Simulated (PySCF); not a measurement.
# MP2/3-21G run of C2H8BS− (SMILES [BH3-]SCC)

Aim: the vertical singlet–triplet gap of C2H8BS− at MP2/3-21G, from 2 runs. 

The calculation is run with PySCF 2.14.0.

### Step 1. The structure to begin with

The species is C2H8BS− (12 atoms), meant as a singlet with charge -1. As SMILES, `[BH3-]SCC`. Geometry: relaxed at GFN2-xTB. This is one conformer, not always the lowest.

Bond lengths: B1–S2 1.953 Å, S2–C3 1.827 Å, C3–C4 1.519 Å, B1–H5 1.211 Å, B1–H6 1.203 Å, B1–H7 1.211 Å, C3–H8 1.093 Å, C3–H9 1.093 Å, C4–H10 1.088 Å, C4–H11 1.089 Å, C4–H12 1.094 Å. Some angles: B1–S2–C3 99.5°, S2–C3–C4 112.1°, S2–B1–H5 106.7°, S2–B1–H6 106.3°, S2–B1–H7 108.0°, S2–C3–H8 107.1°, S2–C3–H9 107.2°, C4–C3–H8 110.6°, C4–C3–H9 110.5°, C3–C4–H10 109.2°.

### Step 2. A single-point energy at MP2/3-21G

job.py

```python
from pyscf import gto, mp

mol = gto.M(
    atom='''
B        0.326050       1.938020      -0.007080
S       -0.104880       0.639300       1.386610
C       -0.772580      -0.707000       0.348390
C        0.327720      -1.556550      -0.264210
H       -0.701830       2.156840      -0.609100
H        0.734960       2.917290       0.558820
H        1.171910       1.451300      -0.724710
H       -1.418110      -1.315970       0.987030
H       -1.377680      -0.242500      -0.434010
H        0.979910      -0.922670      -0.861250
H        0.922360      -2.017200       0.522860
H       -0.087840      -2.340880      -0.903350
''',
    max_memory=1860,
    verbose=3,
    basis='3-21g',
    charge=-1,
)

calc0 = mol.RHF()
calc0.conv_tol = 1e-10
calc0.kernel()
if not calc0.converged:
    calc0 = calc0.newton().run(calc0.mo_coeff, calc0.mo_occ)

pt = mp.MP2(calc0, frozen=8).run()
e_final = pt.e_tot
print(f'total energy: {e_final:.8f} hartree')
```

Started as:

```bash
$ OMP_NUM_THREADS=1 python job.py
```

Log:

```text
converged SCF energy = -500.070427534524
E(RMP2) = -500.379792646593  E_corr = -0.309365112068427
E(SCS-RMP2) = -500.388560528599  E_corr = -0.318132994074905
total energy: -500.37979265 hartree
```

It took 0.91 s on 1 thread of Arm Neoverse V2, shared host; peak memory 0.13 GiB.

### Step 3. The triplet

job.py

```python
from pyscf import gto, scf, mp

system = gto.M(
    atom='''
B    0.326050   1.938020  -0.007080
S   -0.104880   0.639300   1.386610
C   -0.772580  -0.707000   0.348390
C    0.327720  -1.556550  -0.264210
H   -0.701830   2.156840  -0.609100
H    0.734960   2.917290   0.558820
H    1.171910   1.451300  -0.724710
H   -1.418110  -1.315970   0.987030
H   -1.377680  -0.242500  -0.434010
H    0.979910  -0.922670  -0.861250
H    0.922360  -2.017200   0.522860
H   -0.087840  -2.340880  -0.903350
''',
    spin=2,
    charge=-1,
    verbose=4,
    max_memory=1860,
    basis='3-21g',
)

mf = scf.UHF(system)
mf.conv_tol = 1e-10
mf.kernel()
if not mf.converged:
    mf = mf.newton().run(mf.mo_coeff, mf.mo_occ)

pt = mp.MP2(mf, frozen=8).run()
e_final = pt.e_tot
print('Final energy', e_final)
```

Started as:

```bash
$ OMP_NUM_THREADS=1 python job.py
```

Log:

```text
PySCF version 2.14.0

[... 47 lines left out ...]
WARN: HOMO 0.120498166004279 >= LUMO -0.251174499434316
[... 78 lines left out ...]
converged SCF energy = -499.862297422358  <S^2> = 2.0134624  2S+1 = 3.0089615
[... 1 line left out ...]
******** <class 'pyscf.mp.ump2.UMP2'> ********
nocc = (np.int64(14), np.int64(12)), nmo = (48, 48)
frozen orbitals 8
E(UMP2) = -500.156626960387  E_corr = -0.294329538028633
E(SCS-UMP2) = -500.164065933303  E_corr = -0.3017685109451
E_corr(same-spin) = -0.059338770795299
E_corr(oppo-spin) = -0.234990767233334
Final energy -500.156626960387
```

Run time: 1.2 s. Hardware: 1 thread of Arm Neoverse V2, shared host; peak memory 0.13 GiB.

### Step 4. Results

At MP2/3-21G, 8 core orbitals frozen:

| quantity | value |
| --- | --- |
| singlet: total energy | -500.37979 Eh |
| singlet: HOMO energy (Hartree–Fock orbitals) | -3.18 eV |
| singlet: LUMO energy (Hartree–Fock orbitals) | 11.15 eV |
| singlet: HOMO–LUMO gap (to an unbound level, set by the basis) | 14.33 eV |
| singlet: correlation energy (8 core orbitals frozen) | -309.4 mEh |
| triplet: total energy | -500.15663 Eh |
| triplet: HOMO energy (Hartree–Fock orbitals) (highest over α and β) | 2.57 eV |
| triplet: LUMO energy (Hartree–Fock orbitals) (lowest over α and β) | 6.16 eV |
| triplet: correlation energy (8 core orbitals frozen) | -294.3 mEh |
| triplet: ⟨S²⟩ of the reference determinant | 2.013 |
| vertical energy of the triplet above the singlet | 6.073 eV |

What this shows: At this shape the triplet lies 6.07 eV (586 kJ/mol) above the singlet. For an anion a state so high probably lies above electron detachment. The HOMO (triplet) lies at positive energy, 2.57 eV: the electron is unbound at this level or held by a compact basis; values depend on the basis.
